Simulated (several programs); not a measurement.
# Many methods on one cell: BeSnP2 (ordering on wurtzite)

An ordered 4-atom cell of BeSnP2 on the wurtzite lattice (P3m1), relaxed with r2SCAN in the unnamed code, was computed with several methods. Space group P3m1 (No. 156), trigonal; a = 3.818 Å, c = 6.366 Å in the conventional setting, 20.09 Å³ an atom. Be is surrounded by 4 P at 2.25–2.27 Å; Sn is surrounded by 4 P at 2.46–2.51 Å; P is surrounded by 1 Be at 2.27 Å and 3 Sn at 2.51 Å; P is surrounded by 3 Be at 2.25 Å and 1 Sn at 2.46 Å. These are computed values for a spin-unpolarised cell that may be hypothetical; none is a measurement.

```
Be Sn P
1.0
     3.81786    0.00000    0.00000
    -1.90893    3.30637    0.00000
     0.00000    0.00000    6.36641
Be Sn P
1 1 2
Cartesian
  0.0000 2.2042 -0.1376
  1.9089 1.1021 3.3413
  0.0000 2.2042 2.1347
  1.9089 1.1021 5.8029
```

Gaps and times are for a single point on this cell; volume and bulk modulus come from each method's own relaxation or energy curve at fixed shape, which is too stiff where a cell has free coordinates or axes. Times are rough, from shared hosts (Arm Neoverse V1; Intel Xeon Processor @ 2.50GHz), and each method has its own mesh and cell size. A double dagger marks a value from a curve with shape and coordinates held. PM6 (MOPAC), PM7 (MOPAC), GFN1-xTB (tblite) treat a cluster of cells at its zone centre, which samples few k points: where these miss a band edge, the gap comes out too large for that reason alone. Gaps from k meshes are read at a limited set of points (mesh, symmetry points, PBE's band edges), so each method's own least gap may be somewhat smaller. xTB and the PM methods were fitted mostly to molecules, and can miss a solid's gap by electronvolts. Minimal bases can be far off for gaps. Times of the plane-wave ladder aren't listed, since it ran on unlike processors and cards. GLLB-SC's gap includes the derivative discontinuity. G0W0 is at finite bands, cutoff and mesh. d marks a direct gap, i an indirect one (no mark: not told apart), a dash a value that wasn't computed or didn't pass its checks.

| method | kind | gap (eV) | own volume (Å³/atom) | bulk modulus (GPa) | atoms computed | processor time |
| --- | --- | --- | --- | --- | --- | --- |
| light PBE (260 eV and a coarse mesh) | light plane-wave | 0.56 i | 20.50‡ | 75‡ | 4 | 2.1 s |
| GFN1-xTB (tblite) | tight binding | 0.32 | 19.38‡ | 82‡ | cluster | – |
| PM7 (MOPAC) | semi-empirical | 5.11 | – | – | cluster | – |
| PM6 (MOPAC) | semi-empirical | 4.90 | – | – | cluster | – |
| PBE/SZV (CP2K) | small basis | 0.85 d | – | – | 4 | – |
| PBE | semilocal | 0.55 i | 20.31 | 76‡ | 4 | – |
| PBE/single zeta (GPAW) | small basis | 0.36 d | – | – | 4 | – |
| PBE/DZVP (CP2K) | small basis | 0.55 i | 20.76‡ | 73‡ | 4 | – |
| r2SCAN | semilocal | 0.79 i | 20.09 | 83‡ | 4 | – |
| GLLB-SC (GPAW) | model potential | 1.19 | – | – | 4 | – |
| G0W0@PBE (140 eV screening cutoff) | many-body | 1.19 | – | – | 4 | – |
| G0W0@r2SCAN (140 eV screening cutoff) | many-body | 1.28 | – | – | 4 | – |

Against r2SCAN (0.79 eV) and with closed or daggered gaps left aside, the nearest gap at the points sampled is that of PBE/SZV (CP2K) (+0.06 eV) and the farthest that of PM7 (MOPAC) (+4.32 eV). r2SCAN is only a yardstick of convenience: semilocal gaps usually lie below measured ones, which GLLB-SC and hybrids aim to mend.

Volumes against r2SCAN's: PBE +1.1 %.

Runs without a result: GFN2-xTB (tblite) (single point).

No spin-orbit coupling is included; it can move band edges with weight on the heavy atoms by tenths of an eV.
